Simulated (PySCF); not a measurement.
# Lu(mal)3: forces at shaken geometries

Aim: move all atoms of relaxed Lu(mal)3 at random and read energies and forces. The structure is generated, not taken from experiment.

Method: BP86, Lu lcecp-1-SVP with ECP60, O def2-SVP, C def2-SVP, H def2-SVP; scalar-relativistic core potentials, no spin–orbit coupling; program: PySCF 2.14.0.

4 further runs of the same task are left out: 2 for a known fault of the program, 2 that didn't finish. Runs told in other sessions of the task aren't counted.

## 1. Where the work starts

25 atoms, charge 0, spin multiplicity 1.

Bond lengths: Lu1–O2 2.239 Å, Lu1–O3 2.239 Å, Lu1–O10 2.239 Å, Lu1–O11 2.239 Å, Lu1–O18 2.239 Å, Lu1–O19 2.239 Å, O2–C4 1.277 Å, O3–C5 1.277 Å, C4–C6 1.411 Å, C4–H7 1.118 Å, C5–C6 1.411 Å, C5–H8 1.118 Å, C6–H9 1.100 Å, O10–C12 1.277 Å, O11–C13 1.277 Å, C12–C14 1.411 Å, C12–H15 1.118 Å, C13–C14 1.411 Å and more. Angles: O2–Lu1–O3 77.8°, O2–Lu1–O10 92.5°, O2–Lu1–O11 165.2°, O2–Lu1–O18 92.5°, O2–Lu1–O19 99.0°, O3–Lu1–O10 99.0°, O3–Lu1–O11 92.5°, O3–Lu1–O18 165.2°, O3–Lu1–O19 92.5°, O10–Lu1–O11 77.8°, O10–Lu1–O18 92.5°, O10–Lu1–O19 165.2°, O11–Lu1–O18 99.0°, O11–Lu1–O19 92.5°, O18–Lu1–O19 77.8°, Lu1–O2–C4 133.6°, Lu1–O3–C5 133.6°, O2–C4–C6 126.1° and more.

As a file:

```
Lu    0.0000    0.0000    0.0000
O     1.7426   -0.6732    1.2349
O     1.7426    0.6732   -1.2349
C     3.0089   -0.5943    1.0879
C     3.0088    0.5943   -1.0879
C     3.6835    0.0000    0.0000
H     3.6344   -1.0405    1.9002
H     3.6344    1.0405   -1.9002
H     4.7834    0.0000    0.0000
O    -0.2883    1.8458    1.2349
O    -1.4543    1.1725   -1.2349
C    -0.9898    2.9029    1.0879
C    -2.0191    2.3086   -1.0879
C    -1.8418    3.1900    0.0000
H    -0.9162    3.6677    1.9002
H    -2.7183    2.6272   -1.9002
H    -2.3917    4.1425    0.0000
O    -1.4543   -1.1725    1.2349
O    -0.2883   -1.8458   -1.2349
C    -2.0191   -2.3086    1.0879
C    -0.9898   -2.9029   -1.0879
C    -1.8417   -3.1900    0.0000
H    -2.7183   -2.6273    1.9002
H    -0.9161   -3.6677   -1.9002
H    -2.3917   -4.1426    0.0000
```

Formal oxidation states: Lu +3. Ligands: mal is a β-dialdehyde anion (malondialdehyde). Each metal's 14 4f electrons lie in its core potential, so multiplicities, spins and levels count the valence alone. An earlier session relaxed this geometry at BP86, Lu lcecp-1-SVP with ECP60, O def2-SVP, C def2-SVP, H def2-SVP (singlet, point group D3).

Its energy there is -839.461804 Eh.

## 2. Atoms moved at random, σ = 0.03 Å

The input, run.py (the lines that set the calculation):

```python
mol = gto.M(atom='''
Lu     0.00517    -0.01010    -0.07916
O      1.74468    -0.69151     1.20582
O      1.75990     0.70613    -1.23955
C      3.05013    -0.62822     1.10803
C      3.02199     0.59053    -1.05062
C      3.66976    -0.00226     0.01235
H      3.60720    -1.05304     1.90589
H      3.57952     1.02949    -1.91859
H      4.77655     0.02632     0.01127
O     -0.31816     1.81374     1.23839
O     -1.49541     1.20507    -1.28031
C     -0.96919     2.92199     1.12443
C     -1.96113     2.32111    -1.11382
C     -1.81960     3.19342     0.00832
H     -0.87727     3.66729     1.86789
H     -2.71645     2.63858    -1.88420
H     -2.36810     4.16385     0.03945
O     -1.51217    -1.20378     1.20386
O     -0.25761    -1.85516    -1.20635
C     -2.04787    -2.31267     1.10503
C     -1.03367    -2.94049    -1.12597
C     -1.88742    -3.16961    -0.02717
H     -2.66981    -2.64633     1.92031
H     -0.91655    -3.61571    -1.83740
H     -2.36449    -4.14863     0.01209''',
    basis={'Lu': 'lcecp-1-SVP', 'O': 'def2-SVP', 'C': 'def2-SVP', 'H': 'def2-SVP'},
    ecp={'Lu': 'lcecp-1-SVP'},
    charge=0, spin=0)
mf = dft.RKS(mol, xc='B88,P86')
mf.grids.atom_grid = (50, 194)  # f atoms: unpruned, at least (60, 302)
mf = mf.density_fit()  # fitting sets: Lu AutoAux, O def2-universal-JKFIT, C def2-universal-JKFIT, H def2-universal-JKFIT
mf.conv_tol = 1e-08; mf.max_cycle = 55
mf.kernel(dm0)  # dm0: the density of the relaxed state
```

Run with:

```
OMP_NUM_THREADS=8 python run.py
```

The program printed:

```text
init E= -839.456314243866
  HOMO = -0.213328442592796  LUMO = -0.103184548832919  gap/eV = 2.99717
cycle= 1 E= -839.405232396799  delta_E= 0.0511  |g|= 0.284  |ddm|= 0.679
  HOMO = -0.175905283416871  LUMO = -0.0999558904956915  gap/eV = 2.06669
cycle= 2 E= -839.181107795779  delta_E= 0.224  |g|= 1.01  |ddm|= 1.28
  HOMO = -0.204358403039844  LUMO = -0.105050387967689  gap/eV = 2.70231
cycle= 3 E= -839.423569103924  delta_E= -0.242  |g|= 0.0929  |ddm|= 0.993
  HOMO = -0.209515514302098  LUMO = -0.105716707334242  gap/eV = 2.82451
cycle= 4 E= -839.42469437879  delta_E= -0.00113  |g|= 0.0642  |ddm|= 0.145
  HOMO = -0.209950542397778  LUMO = -0.105875538747583  gap/eV = 2.83203
cycle= 5 E= -839.4254601981  delta_E= -0.000766  |g|= 0.0214  |ddm|= 0.0726
  HOMO = -0.209214511585347  LUMO = -0.105796846168068  gap/eV = 2.81414
cycle= 6 E= -839.425554438763  delta_E= -9.42e-05  |g|= 0.0108  |ddm|= 0.0319
  HOMO = -0.209019607703295  LUMO = -0.105651727625284  gap/eV = 2.81278
cycle= 7 E= -839.425582582203  delta_E= -2.81e-05  |g|= 0.00451  |ddm|= 0.0143
  HOMO = -0.209106446915942  LUMO = -0.10566219403128  gap/eV = 2.81486
cycle= 8 E= -839.42558719574  delta_E= -4.61e-06  |g|= 0.000969  |ddm|= 0.00459
  HOMO = -0.20915344213747  LUMO = -0.105685013706287  gap/eV = 2.81552
cycle= 9 E= -839.42558732399  delta_E= -1.28e-07  |g|= 0.000458  |ddm|= 0.00141
  HOMO = -0.209149925245496  LUMO = -0.105690238455887  gap/eV = 2.81528
cycle= 10 E= -839.425587369722  delta_E= -4.57e-08  |g|= 0.000151  |ddm|= 0.000527
  HOMO = -0.209145749645972  LUMO = -0.105689931472056  gap/eV = 2.81518
cycle= 11 E= -839.425587375065  delta_E= -5.34e-09  |g|= 5.42e-05  |ddm|= 0.000188
  HOMO = -0.209146696930928  LUMO = -0.105688267209128  gap/eV = 2.81525
Extra cycle  E= -839.425587259994  delta_E= 1.15e-07  |g|= 0.000142  |ddm|= 0.000174
converged SCF energy = -839.425587259994
```

It took 36 s on 8 threads of Arm Neoverse V1, shared host.

Read off: E = -839.425587 Eh (+0.986 eV from the relaxed state), HOMO -5.69 eV, LUMO -2.88 eV, Mulliken charge on Lu1 +1.03 e, largest force component 5.823 eV/Å. 

```csv
atom,Fx,Fy,Fz (eV/Å)
Lu1,-0.046,0.092,0.571
O2,1.313,-0.152,0.122
O3,-0.394,-0.211,0.401
C4,-3.427,1.077,-1.661
C5,-0.931,0.774,-1.703
C6,1.692,-0.502,0.989
H7,1.077,-0.747,1.292
H8,0.554,-0.127,0.435
H9,-0.158,-0.028,-0.077
O10,0.066,0.418,0.220
O11,2.102,-3.407,-0.262
C12,-0.600,-2.335,-2.827
C13,-2.498,3.294,0.854
C14,0.478,0.478,0.547
H15,0.271,1.322,1.680
H16,0.163,0.336,-0.066
H17,0.174,-0.421,-0.292
O18,1.084,2.348,0.381
O19,-1.207,-1.641,-0.395
C20,0.272,-1.305,-1.887
C21,0.520,5.823,5.119
C22,0.198,-0.440,-0.333
H23,-0.843,-0.537,1.004
H24,0.531,-3.790,-4.084
H25,-0.391,-0.318,-0.027
```

## 3. Atoms moved at random, σ = 0.1 Å

The input, run.py (the lines that set the calculation):

```python
mol = gto.M(atom='''
Lu    -0.10832    -0.08940    -0.16846
O      1.62555    -0.64851     1.30638
O      1.97543     0.59199    -1.09947
C      2.90970    -0.45944     1.12644
C      3.21668     0.47781    -1.21419
C      3.51304    -0.04738    -0.00989
H      3.56417    -1.03439     1.95190
H      3.65244     1.15179    -1.96423
H      4.74211     0.17838    -0.01775
O     -0.24286     1.81306     1.14527
O     -1.39758     1.15457    -1.26909
C     -1.08344     2.93799     0.97755
C     -1.99416     2.21577    -0.94766
C     -1.79206     3.18362    -0.05224
H     -1.01947     3.62737     2.01765
H     -2.76728     2.64063    -1.77144
H     -2.32017     3.97845     0.01935
O     -1.30373    -1.06854     1.32950
O     -0.36130    -1.80071    -1.30392
C     -1.91462    -2.26168     1.06583
C     -0.97401    -2.94754    -0.94164
C     -1.88870    -3.07347    -0.06151
H     -2.82326    -2.60085     1.95751
H     -0.77943    -3.77265    -1.96552
H     -2.42875    -4.14687    -0.11037''',
    basis={'Lu': 'lcecp-1-SVP', 'O': 'def2-SVP', 'C': 'def2-SVP', 'H': 'def2-SVP'},
    ecp={'Lu': 'lcecp-1-SVP'},
    charge=0, spin=0)
mf = dft.RKS(mol, xc='B88,P86')
mf.grids.atom_grid = (50, 194)  # f atoms: unpruned, at least (60, 302)
mf = mf.density_fit()  # fitting sets: Lu AutoAux, O def2-universal-JKFIT, C def2-universal-JKFIT, H def2-universal-JKFIT
mf.conv_tol = 1e-08; mf.max_cycle = 55
mf.kernel(dm0)  # dm0: the density of the relaxed state
```

Run with:

```
OMP_NUM_THREADS=8 python run.py
```

The program printed:

```text
init E= -838.79815262438
  HOMO = -0.352917311704746  LUMO = -0.306627916105366  gap/eV = 1.25960
cycle= 1 E= -839.029050633177  delta_E= -0.231  |g|= 0.725  |ddm|=    2
  HOMO = -0.0788045560498607  LUMO = -0.0729074146740802  gap/eV = 0.16047
cycle= 2 E= -836.125983602503  delta_E=  2.9  |g|= 3.09  |ddm|= 4.21
  HOMO = -0.146886740916887  LUMO = -0.114790327451917  gap/eV = 0.87339
cycle= 3 E= -839.032945945037  delta_E= -2.91  |g|= 0.753  |ddm|= 3.56
  HOMO = -0.179124658341955  LUMO = -0.125155305558586  gap/eV = 1.46858
cycle= 4 E= -839.161507044914  delta_E= -0.129  |g|= 0.238  |ddm|= 0.993
  HOMO = -0.178645635150318  LUMO = -0.145653902485904  gap/eV = 0.89775
cycle= 5 E= -839.156216575919  delta_E= 0.00529  |g|= 0.274  |ddm|= 0.481
  HOMO = -0.17988891060476  LUMO = -0.140124866196068  gap/eV = 1.08203
cycle= 6 E= -839.173052236516  delta_E= -0.0168  |g|= 0.0614  |ddm|= 0.317
  HOMO = -0.180567745216013  LUMO = -0.139276620694886  gap/eV = 1.12359
cycle= 7 E= -839.173832931355  delta_E= -0.000781  |g|= 0.0317  |ddm|= 0.0915
  HOMO = -0.181259587430738  LUMO = -0.138799196809099  gap/eV = 1.15541
cycle= 8 E= -839.174029845748  delta_E= -0.000197  |g|= 0.0166  |ddm|= 0.0451
  HOMO = -0.180891278324363  LUMO = -0.138916141903067  gap/eV = 1.14220
cycle= 9 E= -839.174086961981  delta_E= -5.71e-05  |g|= 0.00528  |ddm|= 0.0194
  HOMO = -0.181098143526558  LUMO = -0.138909991144818  gap/eV = 1.14800
cycle= 10 E= -839.174090852534  delta_E= -3.89e-06  |g|= 0.00325  |ddm|= 0.00843
  HOMO = -0.181085440511051  LUMO = -0.138873054981701  gap/eV = 1.14866
cycle= 11 E= -839.174093387363  delta_E= -2.53e-06  |g|= 0.000821  |ddm|= 0.00403
  HOMO = -0.181089481068753  LUMO = -0.138878273454932  gap/eV = 1.14863
cycle= 12 E= -839.174093575584  delta_E= -1.88e-07  |g|= 0.000367  |ddm|= 0.00106
  HOMO = -0.181086005240751  LUMO = -0.138891761697252  gap/eV = 1.14816
cycle= 13 E= -839.174093600912  delta_E= -2.53e-08  |g|= 0.000189  |ddm|= 0.000519
  HOMO = -0.181083659376249  LUMO = -0.13889197980691  gap/eV = 1.14809
cycle= 14 E= -839.174093608387  delta_E= -7.48e-09  |g|= 3.46e-05  |ddm|= 0.000193
  HOMO = -0.181089278722208  LUMO = -0.13889178096499  gap/eV = 1.14825
Extra cycle  E= -839.174093606885  delta_E= 1.5e-09  |g|= 8.03e-05  |ddm|= 0.00014
converged SCF energy = -839.174093606885
```

Run time: 40 s. Hardware: 8 threads of Arm Neoverse V1, shared host.

It gives: E = -839.174094 Eh (+7.829 eV from the relaxed state), HOMO -4.93 eV, LUMO -3.78 eV, Mulliken charge on Lu1 +0.93 e, largest force component 11.080 eV/Å. 

```csv
atom,Fx,Fy,Fz (eV/Å)
Lu1,3.944,2.114,1.699
O2,0.896,0.509,-0.535
O3,-5.988,0.929,-3.516
C4,-2.034,-3.260,2.786
C5,-3.500,1.415,1.425
C6,10.708,0.397,0.007
H7,-0.735,1.632,-1.214
H8,1.314,-0.542,-0.456
H9,-1.942,-1.402,1.255
O10,-3.164,3.532,-0.800
O11,-0.675,-0.121,0.084
C12,8.532,-4.192,9.910
C13,-2.648,0.631,-6.429
C14,0.574,-2.649,-1.960
H15,-0.335,-1.237,-2.668
H16,0.758,-1.242,1.100
H17,-4.358,5.959,-0.286
O18,-2.402,-4.823,-0.875
O19,-0.997,-3.465,0.813
C20,-2.406,3.553,4.513
C21,6.190,1.697,-11.080
C22,-4.556,-4.245,4.492
H23,2.664,0.874,-2.194
H24,-0.627,1.558,3.283
H25,0.786,2.376,0.647
```

## 4. Atoms moved at random, σ = 0.1 Å

The input, run.py (the lines that set the calculation):

```python
mol = gto.M(atom='''
Lu    -0.08213    -0.20209    -0.09720
O      1.84199    -0.57217     1.34529
O      2.01944     0.50204    -1.39382
C      2.97198    -0.61209     1.16831
C      2.84194     0.64834    -1.25399
C      3.78619     0.18036     0.06182
H      3.48702    -1.09873     1.82727
H      3.52684     0.92109    -1.95423
H      4.83231     0.07657     0.12998
O     -0.25364     1.89216     1.17728
O     -1.54881     1.21782    -1.27391
C     -0.97469     3.00668     1.32501
C     -1.91505     2.36145    -1.04822
C     -1.83257     3.26986     0.20978
H     -0.91738     3.68355     1.99862
H     -2.72942     2.61677    -1.95073
H     -2.25646     4.14376    -0.04160
O     -1.44949    -1.16301     1.14589
O     -0.33445    -1.99930    -1.24129
C     -2.12831    -2.39551     1.06352
C     -0.91744    -2.83768    -1.22763
C     -1.87775    -3.24851    -0.02511
H     -2.79429    -2.57289     2.01155
H     -0.96681    -3.71836    -1.87889
H     -2.32901    -4.10011    -0.07772''',
    basis={'Lu': 'lcecp-1-SVP', 'O': 'def2-SVP', 'C': 'def2-SVP', 'H': 'def2-SVP'},
    ecp={'Lu': 'lcecp-1-SVP'},
    charge=0, spin=0)
mf = dft.RKS(mol, xc='B88,P86')
mf.grids.atom_grid = (50, 194)  # f atoms: unpruned, at least (60, 302)
mf = mf.density_fit()  # fitting sets: Lu AutoAux, O def2-universal-JKFIT, C def2-universal-JKFIT, H def2-universal-JKFIT
mf.conv_tol = 1e-08; mf.max_cycle = 55
mf.kernel(dm0)  # dm0: the density of the relaxed state
```

Run with:

```
OMP_NUM_THREADS=8 python run.py
```

The program printed:

```text
init E= -839.005423011585
  HOMO = -0.264204047298363  LUMO = -0.192503492650694  gap/eV = 1.95107
cycle= 1 E= -838.193969804129  delta_E= 0.811  |g|= 1.08  |ddm|= 2.57
  HOMO = -0.0787816690075573  LUMO = -0.0695258112502893  gap/eV = 0.25186
cycle= 2 E= -832.844997598438  delta_E= 5.35  |g|= 3.71  |ddm|= 5.43
  HOMO = -0.151263869031938  LUMO = -0.0735347788036054  gap/eV = 2.11512
cycle= 3 E= -838.329443926256  delta_E= -5.48  |g|=  0.8  |ddm|=    5
  HOMO = -0.141177490474277  LUMO = -0.107475206064007  gap/eV = 0.91709
cycle= 4 E= -838.419133692665  delta_E= -0.0897  |g|= 0.586  |ddm|= 1.44
  HOMO = -0.130663063875795  LUMO = -0.1164604931775  gap/eV = 0.38647
cycle= 5 E= -837.64942173878  delta_E= 0.77  |g|= 1.12  |ddm|= 2.48
  HOMO = -0.164275044669179  LUMO = -0.103764601925553  gap/eV = 1.64657
cycle= 6 E= -838.494162133614  delta_E= -0.845  |g|= 0.271  |ddm|= 2.38
  HOMO = -0.145524282286257  LUMO = -0.106073349901447  gap/eV = 1.07351
cycle= 7 E= -838.511552414244  delta_E= -0.0174  |g|= 0.117  |ddm|= 0.278
  HOMO = -0.137265228941494  LUMO = -0.108216334616222  gap/eV = 0.79046
cycle= 8 E= -838.512974589689  delta_E= -0.00142  |g|= 0.105  |ddm|= 0.189
  HOMO = -0.128222344945213  LUMO = -0.114500059222513  gap/eV = 0.37340
cycle= 9 E= -838.516584872111  delta_E= -0.00361  |g|= 0.0311  |ddm|= 0.234
  HOMO = -0.126925045335006  LUMO = -0.115744272747895  gap/eV = 0.30424
cycle= 10 E= -838.516552784001  delta_E= 3.21e-05  |g|= 0.0234  |ddm|= 0.112
  HOMO = -0.12812755927194  LUMO = -0.115020475850983  gap/eV = 0.35666
cycle= 11 E= -838.516811398723  delta_E= -0.000259  |g|= 0.00596  |ddm|= 0.0828
  HOMO = -0.128400538147151  LUMO = -0.11469918376942  gap/eV = 0.37283
cycle= 12 E= -838.516809767219  delta_E= 1.63e-06  |g|= 0.00454  |ddm|= 0.0173
  HOMO = -0.128048963133965  LUMO = -0.114805237752907  gap/eV = 0.36038
cycle= 13 E= -838.516819669449  delta_E= -9.9e-06  |g|= 0.00131  |ddm|= 0.0147
  HOMO = -0.12800418501417  LUMO = -0.114880246549947  gap/eV = 0.35712
cycle= 14 E= -838.516820063854  delta_E= -3.94e-07  |g|= 0.000363  |ddm|= 0.00361
  HOMO = -0.128048622524178  LUMO = -0.114879279047232  gap/eV = 0.35836
cycle= 15 E= -838.516820009072  delta_E= 5.48e-08  |g|= 0.00042  |ddm|= 0.00163
  HOMO = -0.128029677685976  LUMO = -0.114879804995795  gap/eV = 0.35783
cycle= 16 E= -838.516820117952  delta_E= -1.09e-07  |g|= 7.83e-05  |ddm|= 0.000806
  HOMO = -0.128031774471944  LUMO = -0.114874280189316  gap/eV = 0.35803
cycle= 17 E= -838.516820118812  delta_E= -8.61e-10  |g|= 8.01e-05  |ddm|= 0.000289
  HOMO = -0.128030024548502  LUMO = -0.114878569502431  gap/eV = 0.35787
Extra cycle  E= -838.516820098634  delta_E= 2.02e-08  |g|= 0.000278  |ddm|= 0.000444
converged SCF energy = -838.516820098634
```

Wall time 40 s (8 threads of Arm Neoverse V1, shared host).

Read off: E = -838.516820 Eh (+25.714 eV from the relaxed state), HOMO -3.48 eV, LUMO -3.13 eV, Mulliken charge on Lu1 +1.05 e, largest force component 116.762 eV/Å. The gap is small, and the closed shell wasn't tested for a lower spin-broken solution.

```csv
atom,Fx,Fy,Fz (eV/Å)
Lu1,0.840,3.566,2.831
O2,-14.643,0.113,0.261
O3,-116.762,-20.174,-18.303
C4,11.224,5.988,-9.091
C5,114.258,17.132,23.250
C6,-5.874,-1.780,2.134
H7,4.487,-3.735,4.770
H8,4.035,2.238,-3.777
H9,1.930,0.029,-0.344
O10,-0.530,1.130,1.423
O11,2.749,-3.803,0.387
C12,-0.377,-7.799,-9.495
C13,-3.704,4.020,1.106
C14,2.110,-5.070,-1.880
H15,1.028,4.826,6.133
H16,1.571,0.853,1.995
H17,-2.074,3.979,-0.336
O18,-1.655,-2.676,-0.307
O19,19.419,27.032,-2.254
C20,1.759,2.080,0.168
C21,-21.276,-28.578,4.843
C22,3.254,7.164,0.288
H23,0.854,-0.071,-1.638
H24,0.536,-0.432,-1.630
H25,-3.161,-6.031,-0.535
```

## 5. Results

| σ (Å) | energy rise (eV) | harmonic estimate −½ F·u (eV) | largest force component (eV/Å) |
| --- | --- | --- | --- |
| 0.03 | 0.986 | 1.036 | 5.82 |
| 0.1 | 7.829 | 7.594 | 11.08 |
| 0.1 | 25.714 | 34.326 | 116.76 |

Every displacement raises the energy. For a harmonic well the rise equals −½ F·u; the two differ by at most 33 % here (a move with σ = 0.1 Å), from anharmonicity, the grid and the small forces left at the relaxed point. The largest moves cost over 1 eV, far outside the harmonic range, so agreement there can come from errors that cancel between squeezed and stretched bonds. These are double-zeta-type bases without diffuse functions. Spin–orbit coupling is left out. The core potential fixes the 4f count, so no charge can pass from the ligands into that shell.
